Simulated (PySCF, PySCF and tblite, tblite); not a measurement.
**C₆H₁₀O₂: conformers and averaged spectra**

Aim: find the conformers of C₆H₁₀O₂ (`C=CC1COCOC1`), weigh them, and average their properties.

Computed with tblite 0.8.0 (tight binding) and PySCF 2.14.0 (DFT, with response routines of our own); each step states its level. Atoms count from 0 throughout.

### 1 The molecule as given

18 atoms, charge 0, multiplicity 1; geometry from: MMFF94s geometry.

Bonds of the start (Å): C0–C1 1.33, C0–H8 1.09, C0–H9 1.09, C1–C2 1.53, C1–H10 1.08, C2–C3 1.54, C2–C7 1.52, C2–H11 1.10, C3–H12 1.10, C3–H13 1.09, C3–O4 1.43, C5–H14 1.09, C5–H15 1.10, C5–O6 1.42, C7–H16 1.10, C7–H17 1.10, O4–C5 1.42, O6–C7 1.42.

### 2 GFN2-xTB relaxation, conformer 1

The job: settings as JSON, then the geometry in Å.

```
{"job": {"xc": "GFN2-xTB", "basis": "xTB", "kind": "relax"}, "charge": 0, "multiplicity": 1}
C     -2.728800     0.307300     0.945600
C     -1.754600     0.146900     0.047900
C     -0.280700     0.055100     0.431500
C      0.524200     1.188300    -0.231300
O      1.911300     1.028200     0.078500
C      2.383300    -0.238600    -0.363000
O      1.721500    -1.302500     0.295300
C      0.328900    -1.279300     0.022000
H     -3.768400     0.360600     0.626000
H     -2.545100     0.396800     2.015700
H     -2.007400     0.058500    -0.999500
H     -0.164700     0.151100     1.517000
H      0.203200     2.157700     0.172500
H      0.396000     1.201800    -1.314700
H      2.295600    -0.328200    -1.447400
H      3.447800    -0.299200    -0.094400
H     -0.140200    -2.100000     0.581300
H      0.169300    -1.498300    -1.049100
```

Launch:

```
$ OMP_NUM_THREADS=1 python ens_run.py task.json out
```

The driver reads the study from task.json and runs its stages one after another.

Log:

```text
step      E/eV     max force
  0    -708.72928    1.154
  1    -708.77967    0.463
  2    -708.79195    0.396
  3    -708.80216    0.214
  4    -708.81216    0.191
  5    -708.81620    0.192
  6    -708.81929    0.119
  7    -708.82062    0.082
  8    -708.82162    0.069
  9    -708.82234    0.067
 10    -708.82307    0.062
 11    -708.82376    0.080
 12    -708.82437    0.069
 13    -708.82478    0.040
 14    -708.82478    0.040
 15    -708.82493    0.035
 16    -708.82517    0.039
 17    -708.82525    0.041
 18    -708.82534    0.033
 19    -708.82547    0.022
 20    -708.82552    0.019
 21    -708.82559    0.018
 22    -708.82565    0.017
 23    -708.82571    0.019
 24    -708.82577    0.019
 25    -708.82582    0.018
 26    -708.82586    0.014
 27    -708.82590    0.014
 28    -708.82592    0.008
 29    -708.82593    0.006
 30    -708.82593    0.004
 31    -708.82593    0.003
```

Hardware: 1 thread of Arm Neoverse V2, shared host.

Relaxing gained 0.097 eV and moved the atoms by 0.04 Å on average (rms).

GFN2-xTB relaxation, conformer 2:

The job: settings as JSON, then the geometry in Å.

```
{"job": {"xc": "GFN2-xTB", "basis": "xTB", "kind": "relax"}, "charge": 0, "multiplicity": 1}
C      2.571000    -0.577000    -0.521000
C      1.795000     0.440000    -0.089300
C      0.390800     0.356400     0.443900
C     -0.237800    -1.032700     0.531200
O     -1.581200    -0.965000     1.023500
C     -2.377000    -0.145700     0.163200
O     -1.886500     1.193000     0.114300
C     -0.553300     1.236400    -0.396700
H      3.582500    -0.389900    -0.859400
H      2.215800    -1.603900    -0.549900
H      2.237800     1.431300    -0.074500
H      0.375600     0.772900     1.459600
H      0.321300    -1.658000     1.256400
H     -0.231400    -1.559100    -0.430200
H     -2.434900    -0.565000    -0.840400
H     -3.388100    -0.117100     0.588700
H     -0.232700     2.281100    -0.379600
H     -0.575800     0.908500    -1.451500
```

Log:

```text
step      E/eV     max force
  0    -708.66189    1.681
  1    -708.72449    1.348
  2    -708.74751    0.332
  3    -708.75651    0.294
  4    -708.77161    0.195
  5    -708.77542    0.174
  6    -708.77917    0.099
  7    -708.78058    0.090
  8    -708.78180    0.082
  9    -708.78252    0.064
 10    -708.78331    0.076
 11    -708.78421    0.081
 12    -708.78526    0.089
 13    -708.78613    0.065
 14    -708.78671    0.055
 15    -708.78717    0.046
 16    -708.78762    0.050
 17    -708.78802    0.043
 18    -708.78830    0.035
 19    -708.78830    0.035
 20    -708.78841    0.028
 21    -708.78856    0.032
 22    -708.78858    0.028
 23    -708.78862    0.025
 24    -708.78871    0.016
 25    -708.78873    0.014
 26    -708.78879    0.012
 27    -708.78881    0.012
 28    -708.78883    0.012
 29    -708.78885    0.012
 30    -708.78888    0.012
 31    -708.78892    0.015
 32    -708.78896    0.015
 33    -708.78899    0.016
 34    -708.78904    0.017
 35    -708.78908    0.019
 36    -708.78911    0.015
 37    -708.78913    0.010
 38    -708.78915    0.010
 39    -708.78916    0.008
 40    -708.78917    0.007
 41    -708.78918    0.006
 42    -708.78919    0.009
 43    -708.78921    0.013
 44    -708.78923    0.013
 45    -708.78926    0.013
 46    -708.78929    0.012
 47    -708.78932    0.012
 48    -708.78935    0.012
 49    -708.78937    0.011
 50    -708.78939    0.012
 51    -708.78940    0.012
 52    -708.78942    0.014
 53    -708.78944    0.015
 54    -708.78948    0.015
 55    -708.78951    0.013
 56    -708.78953    0.013
 57    -708.78955    0.012
 58    -708.78956    0.009
 59    -708.78957    0.007
 60    -708.78958    0.007
 61    -708.78959    0.009
 62    -708.78961    0.010
 63    -708.78962    0.010
 64    -708.78963    0.009
 65    -708.78964    0.009
 66    -708.78965    0.009
 67    -708.78966    0.007
 68    -708.78966    0.005
 69    -708.78967    0.005
 70    -708.78967    0.004
```

Hardware: 1 thread of Arm Neoverse V2, shared host.

The energy fell by 0.128 eV, and the atoms moved 0.06 Å (root mean square).

### 3 GFN2-xTB relaxation, conformer 3

The job: settings as JSON, then the geometry in Å.

```
{"job": {"xc": "GFN2-xTB", "basis": "xTB", "kind": "relax"}, "charge": 0, "multiplicity": 1}
C      2.789700     0.253900     0.268600
C      1.456100     0.369300     0.458400
C      0.416300    -0.316200    -0.380800
C     -0.510600     0.732500    -1.049800
O     -1.392400     1.323100    -0.085700
C     -2.160600     0.339300     0.585100
O     -1.330800    -0.549000     1.320900
C     -0.440200    -1.259500     0.465600
H      3.485500     0.768500     0.922800
H      3.191200    -0.340500    -0.532800
H      1.094500     0.975200     1.292300
H      0.904800    -0.893900    -1.169000
H     -1.117600     0.258700    -1.819800
H      0.076300     1.523500    -1.516100
H     -2.811300     0.864400     1.300100
H     -2.797900    -0.209000    -0.101300
H     -1.042100    -1.916000    -0.182500
H      0.180300    -1.918000     1.082500
```

Log:

```text
step      E/eV     max force
  0    -708.67226    1.843
  1    -708.72817    1.508
  2    -708.75499    0.360
  3    -708.76601    0.285
  4    -708.78541    0.253
  5    -708.78980    0.188
  6    -708.79294    0.078
  7    -708.79373    0.062
  8    -708.79445    0.074
  9    -708.79488    0.065
 10    -708.79522    0.043
 11    -708.79550    0.039
 12    -708.79550    0.039
 13    -708.79563    0.035
 14    -708.79584    0.042
 15    -708.79592    0.028
 16    -708.79606    0.054
 17    -708.79631    0.066
 18    -708.79650    0.050
 19    -708.79678    0.036
 20    -708.79696    0.029
 21    -708.79706    0.030
 22    -708.79713    0.028
 23    -708.79722    0.024
 24    -708.79733    0.030
 25    -708.79743    0.025
 26    -708.79751    0.026
 27    -708.79760    0.030
 28    -708.79774    0.035
 29    -708.79793    0.037
 30    -708.79815    0.038
 31    -708.79841    0.041
 32    -708.79870    0.049
 33    -708.79897    0.039
 34    -708.79913    0.027
 35    -708.79921    0.020
 36    -708.79925    0.014
 37    -708.79928    0.012
 38    -708.79930    0.008
 39    -708.79930    0.006
 40    -708.79931    0.005
 41    -708.79931    0.004
```

The energy fell by 0.127 eV, and the atoms moved 0.06 Å (root mean square).

**GFN2-xTB relaxation, conformer 4**

The job: settings as JSON, then the geometry in Å.

```
{"job": {"xc": "GFN2-xTB", "basis": "xTB", "kind": "relax"}, "charge": 0, "multiplicity": 1}
C     -2.175100     0.115700     1.064100
C     -1.658200    -0.524500     0.009100
C     -0.423400    -0.136700    -0.793300
C      0.669300    -1.184100    -0.669500
O      1.350700    -1.083000     0.593700
C      1.891200     0.218800     0.755700
O      0.895000     1.229700     0.752800
C      0.185900     1.242600    -0.473000
H     -3.056600    -0.276200     1.571300
H     -1.757600     1.029900     1.469800
H     -2.144800    -1.451900    -0.300200
H     -0.775200    -0.117700    -1.839200
H      1.398400    -1.083900    -1.460300
H      0.266000    -2.206600    -0.736400
H      2.391500     0.255300     1.733600
H      2.650700     0.427500     0.004100
H      0.873400     1.540300    -1.271100
H     -0.590000     2.011100    -0.422800
```

Log:

```text
step      E/eV     max force
  0    -708.61129    1.129
  1    -708.67563    0.809
  2    -708.69450    0.401
  3    -708.70748    0.267
  4    -708.72547    0.266
  5    -708.73178    0.228
  6    -708.73559    0.106
  7    -708.73657    0.085
  8    -708.73753    0.097
  9    -708.73834    0.078
 10    -708.73907    0.070
 11    -708.73976    0.069
 12    -708.74065    0.077
 13    -708.74177    0.091
 14    -708.74288    0.070
 15    -708.74380    0.070
 16    -708.74462    0.072
 17    -708.74544    0.069
 18    -708.74618    0.072
 19    -708.74668    0.047
 20    -708.74698    0.039
 21    -708.74698    0.039
 22    -708.74710    0.034
 23    -708.74741    0.049
 24    -708.74753    0.058
 25    -708.74779    0.066
 26    -708.74823    0.044
 27    -708.74848    0.045
 28    -708.74881    0.041
 29    -708.74910    0.048
 30    -708.74939    0.053
 31    -708.74963    0.047
 32    -708.74988    0.036
 33    -708.75014    0.042
 34    -708.75045    0.055
 35    -708.75078    0.053
 36    -708.75112    0.043
 37    -708.75145    0.039
 38    -708.75178    0.046
 39    -708.75211    0.056
 40    -708.75243    0.051
 41    -708.75269    0.038
 42    -708.75291    0.033
 43    -708.75310    0.036
 44    -708.75324    0.027
 45    -708.75335    0.024
 46    -708.75345    0.029
 47    -708.75357    0.034
 48    -708.75372    0.036
 49    -708.75387    0.029
 50    -708.75396    0.024
 51    -708.75403    0.015
 52    -708.75408    0.020
 53    -708.75414    0.022
 54    -708.75419    0.019
 55    -708.75423    0.013
 56    -708.75425    0.013
 57    -708.75428    0.013
 58    -708.75431    0.014
 59    -708.75434    0.015
 60    -708.75437    0.016
 61    -708.75441    0.019
 62    -708.75446    0.015
 63    -708.75449    0.014
 64    -708.75453    0.015
 65    -708.75457    0.019
 66    -708.75463    0.027
 67    -708.75471    0.028
 68    -708.75478    0.021
 69    -708.75483    0.015
 70    -708.75487    0.017
 71    -708.75492    0.018
 72    -708.75496    0.019
 73    -708.75501    0.019
 74    -708.75507    0.018
 75    -708.75514    0.025
 76    -708.75521    0.025
 77    -708.75527    0.015
 78    -708.75531    0.014
 79    -708.75533    0.012
 80    -708.75536    0.012
 81    -708.75538    0.011
 82    -708.75540    0.011
 83    -708.75542    0.011
 84    -708.75544    0.014
 85    -708.75545    0.011
 86    -708.75547    0.008
 87    -708.75547    0.006
 88    -708.75548    0.004
 89    -708.75548    0.008
 90    -708.75548    0.002
```

Hardware: 1 thread of Arm Neoverse V2, shared host.

The energy fell by 0.144 eV, and the atoms moved 0.13 Å (root mean square).

### 4 GFN2-xTB relaxation, conformer 5

The job: settings as JSON, then the geometry in Å.

```
{"job": {"xc": "GFN2-xTB", "basis": "xTB", "kind": "relax"}, "charge": 0, "multiplicity": 1}
C      2.873900     0.022800    -0.204800
C      1.568600     0.106400    -0.558700
C      0.431100    -0.159800     0.400800
C     -0.497700    -1.263800    -0.132000
O     -1.503400    -0.709600    -0.956500
C     -2.376300     0.139200    -0.218000
O     -1.752800     0.778300     0.898500
C     -0.397600     1.125500     0.605400
H      3.651100     0.215600    -0.932700
H      3.172500    -0.230200     0.808900
H      1.312700     0.356300    -1.578000
H      0.815900    -0.492700     1.366700
H     -0.986100    -1.800600     0.716600
H      0.062600    -2.018700    -0.704400
H     -2.772200     0.914300    -0.887200
H     -3.216900    -0.452500     0.165000
H     -0.002000     1.699500     1.446100
H     -0.392200     1.776400    -0.275200
```

Log:

```text
step      E/eV     max force
  0    -708.51333    2.002
  1    -708.56574    1.592
  2    -708.59843    0.334
  3    -708.61320    0.306
  4    -708.63137    0.362
  5    -708.63867    0.226
  6    -708.64331    0.118
  7    -708.64537    0.134
  8    -708.64685    0.080
  9    -708.64757    0.067
 10    -708.64801    0.042
 11    -708.64831    0.050
 12    -708.64859    0.040
 13    -708.64859    0.040
 14    -708.64871    0.034
 15    -708.64885    0.034
 16    -708.64892    0.027
 17    -708.64909    0.039
 18    -708.64917    0.026
 19    -708.64926    0.023
 20    -708.64937    0.025
 21    -708.64948    0.026
 22    -708.64955    0.021
 23    -708.64960    0.019
 24    -708.64966    0.015
 25    -708.64970    0.016
 26    -708.64973    0.015
 27    -708.64976    0.012
 28    -708.64977    0.009
 29    -708.64978    0.008
 30    -708.64978    0.007
 31    -708.64979    0.006
 32    -708.64980    0.007
 33    -708.64980    0.008
 34    -708.64980    0.006
 35    -708.64981    0.004
```

Relaxing gained 0.136 eV and moved the atoms by 0.04 Å on average (rms).

### 5 DFT optimisation, start 1: PBE0-D3(BJ)/def2-SVP

The job: settings as JSON, then the geometry in Å.

```
{"job": {"kind": "geom", "xc": "PBE0", "basis": "def2-SVP", "d3": "d3bj", "grid": 1, "maxiter": 40}, "charge": 0, "multiplicity": 1}
C     -2.725936     0.306749     0.936505
C     -1.739829     0.142624     0.075009
C     -0.296749     0.061584     0.451992
C      0.526058     1.171416    -0.224575
O      1.902059     1.018176     0.058366
C      2.365432    -0.232694    -0.347153
O      1.713820    -1.292339     0.282472
C      0.326805    -1.274303     0.012616
H     -3.754168     0.360055     0.622612
H     -2.544096     0.394606     1.994700
H     -1.945986     0.056635    -0.984365
H     -0.176837     0.156929     1.535009
H      0.245735     2.156883     0.150258
H      0.364446     1.138686    -1.314566
H      2.258658    -0.330931    -1.449889
H      3.418140    -0.290930    -0.063769
H     -0.101937    -2.112042     0.564544
H      0.155628    -1.424788    -1.065967
```

Log:

```text
step      E/eV     max force
  0    -10458.71548   0.8731
  1    -10458.75695   0.1549
  2    -10458.75800   0.0181
```

Wall time 35 s (1 thread of Arm Neoverse V2, shared host); peak memory 0.65 GiB.

Relaxing gained 0.043 eV and moved the atoms by 0.03 Å on average (rms).

### 6 DFT optimisation, start 2: PBE0-D3(BJ)/def2-SVP

The job: settings as JSON, then the geometry in Å.

```
{"job": {"kind": "geom", "xc": "PBE0", "basis": "def2-SVP", "d3": "d3bj", "grid": 1, "maxiter": 40}, "charge": 0, "multiplicity": 1}
C      2.526335    -0.586053    -0.482038
C      1.782309     0.433586    -0.096542
C      0.392330     0.369958     0.456576
C      0.021706    -0.954613     1.132699
O     -1.330542    -0.931607     1.551527
C     -2.188254    -0.692131     0.480041
O     -1.957486     0.532399    -0.146814
C     -0.642875     0.604204    -0.659289
H      3.520070    -0.436459    -0.868425
H      2.191981    -1.607093    -0.424260
H      2.172775     1.441145    -0.172135
H      0.263617     1.172079     1.194185
H      0.611211    -1.124965     2.034514
H      0.173838    -1.787859     0.428412
H     -2.097372    -1.514170    -0.263385
H     -3.202201    -0.658056     0.883019
H     -0.542063     1.598862    -1.096696
H     -0.506177    -0.154563    -1.447423
```

Log:

```text
step      E/eV     max force
  0    -10458.66990   0.9338
  1    -10458.71810   0.1393
  2    -10458.71785   0.4125
  3    -10458.72166   0.2499
  4    -10458.72398   0.0747
  5    -10458.72632   0.1835
  6    -10458.72849   0.2089
  7    -10458.73175   0.1225
  8    -10458.73259   0.1622
  9    -10458.73325   0.0790
 10    -10458.73295   0.1249
 11    -10458.73331   0.0294
 12    -10458.73332   0.0239
```

Run time: 2.5 min. Hardware: 1 thread of Arm Neoverse V2, shared host; peak memory 0.66 GiB.

The energy fell by 0.063 eV, and the atoms moved 0.24 Å (root mean square).

### 7 DFT optimisation, start 3: PBE0-D3(BJ)/def2-SVP

The job: settings as JSON, then the geometry in Å.

```
{"job": {"kind": "geom", "xc": "PBE0", "basis": "def2-SVP", "d3": "d3bj", "grid": 1, "maxiter": 40}, "charge": 0, "multiplicity": 1}
C      2.738938     0.276461     0.298997
C      1.433415     0.362171     0.464902
C      0.426726    -0.327463    -0.404085
C     -0.516634     0.700804    -1.054790
O     -1.351886     1.310888    -0.092671
C     -2.089140     0.360701     0.612071
O     -1.293039    -0.545469     1.310736
C     -0.453923    -1.270705     0.435898
H      3.428993     0.788653     0.947212
H      3.174660    -0.310786    -0.493662
H      1.007619     0.954054     1.262881
H      0.929626    -0.903137    -1.186169
H     -1.136077     0.198788    -1.816326
H      0.045833     1.509926    -1.523545
H     -2.682915     0.901241     1.352040
H     -2.756236    -0.189487    -0.087682
H     -1.069459    -1.891583    -0.235883
H      0.154740    -1.918738     1.068598
```

Log:

```text
step      E/eV     max force
  0    -10458.70786   0.8093
  1    -10458.74635   0.1486
  2    -10458.74706   0.0151
```

It took 35 s on 1 thread of Arm Neoverse V2, shared host; peak memory 0.66 GiB.

Gain 0.039 eV; displacement 0.02 Å root mean square.

### 8 DFT optimisation, start 4: PBE0-D3(BJ)/def2-SVP

The job: settings as JSON, then the geometry in Å.

```
{"job": {"kind": "geom", "xc": "PBE0", "basis": "def2-SVP", "d3": "d3bj", "grid": 1, "maxiter": 40}, "charge": 0, "multiplicity": 1}
C     -2.014266     0.080389     1.106471
C     -1.644031    -0.504067    -0.016448
C     -0.453100    -0.136655    -0.857034
C      0.663664    -1.181210    -0.658776
O      1.260210    -1.049444     0.613570
C      1.774790     0.232797     0.799076
O      0.807889     1.232862     0.728884
C      0.155554     1.232817    -0.526358
H     -2.872161    -0.264622     1.658747
H     -1.475726     0.911661     1.526472
H     -2.196229    -1.354860    -0.397111
H     -0.748306    -0.143373    -1.912226
H      1.430475    -1.052346    -1.440901
H      0.270132    -2.198020    -0.703762
H      2.195208     0.265384     1.806172
H      2.569445     0.427970     0.044833
H      0.880076     1.501378    -1.313238
H     -0.612384     2.005656    -0.470029
```

Log:

```text
step      E/eV     max force
  0    -10458.67101   0.8829
  1    -10458.71026   0.1592
  2    -10458.71090   0.0916
  3    -10458.71175   0.0223
```

Wall time 50 s (1 thread of Arm Neoverse V2, shared host); peak memory 0.67 GiB.

Gain 0.041 eV; displacement 0.03 Å root mean square.

### 9 DFT optimisation, start 5: PBE0-D3(BJ)/def2-SVP

The job: settings as JSON, then the geometry in Å.

```
{"job": {"kind": "geom", "xc": "PBE0", "basis": "def2-SVP", "d3": "d3bj", "grid": 1, "maxiter": 40}, "charge": 0, "multiplicity": 1}
C      2.856757     0.023216    -0.210121
C      1.578912     0.092136    -0.531030
C      0.452741    -0.163710     0.419806
C     -0.501846    -1.250567    -0.127435
O     -1.491735    -0.668319    -0.948469
C     -2.358386     0.144625    -0.209051
O     -1.747701     0.759576     0.886951
C     -0.408514     1.107449     0.602385
H      3.635597     0.211285    -0.928940
H      3.178104    -0.224571     0.788298
H      1.273325     0.339524    -1.539212
H      0.844708    -0.489717     1.386524
H     -0.976252    -1.785228     0.706876
H      0.032115    -1.964538    -0.755772
H     -2.747399     0.891602    -0.921852
H     -3.196098    -0.439992     0.206043
H     -0.063287     1.704709     1.446144
H     -0.369800     1.718838    -0.310545
```

Log:

```text
step      E/eV     max force
  0    -10458.48811   0.8482
  1    -10458.52939   0.2033
  2    -10458.52985   0.1242
  3    -10458.53109   0.0466
  4    -10458.53103   0.0510
  5    -10458.53113   0.0036
```

Wall time 70 s (1 thread of Arm Neoverse V2, shared host); peak memory 0.65 GiB.

The energy fell by 0.043 eV, and the atoms moved 0.04 Å (root mean square).

[end of part 1 of 4]
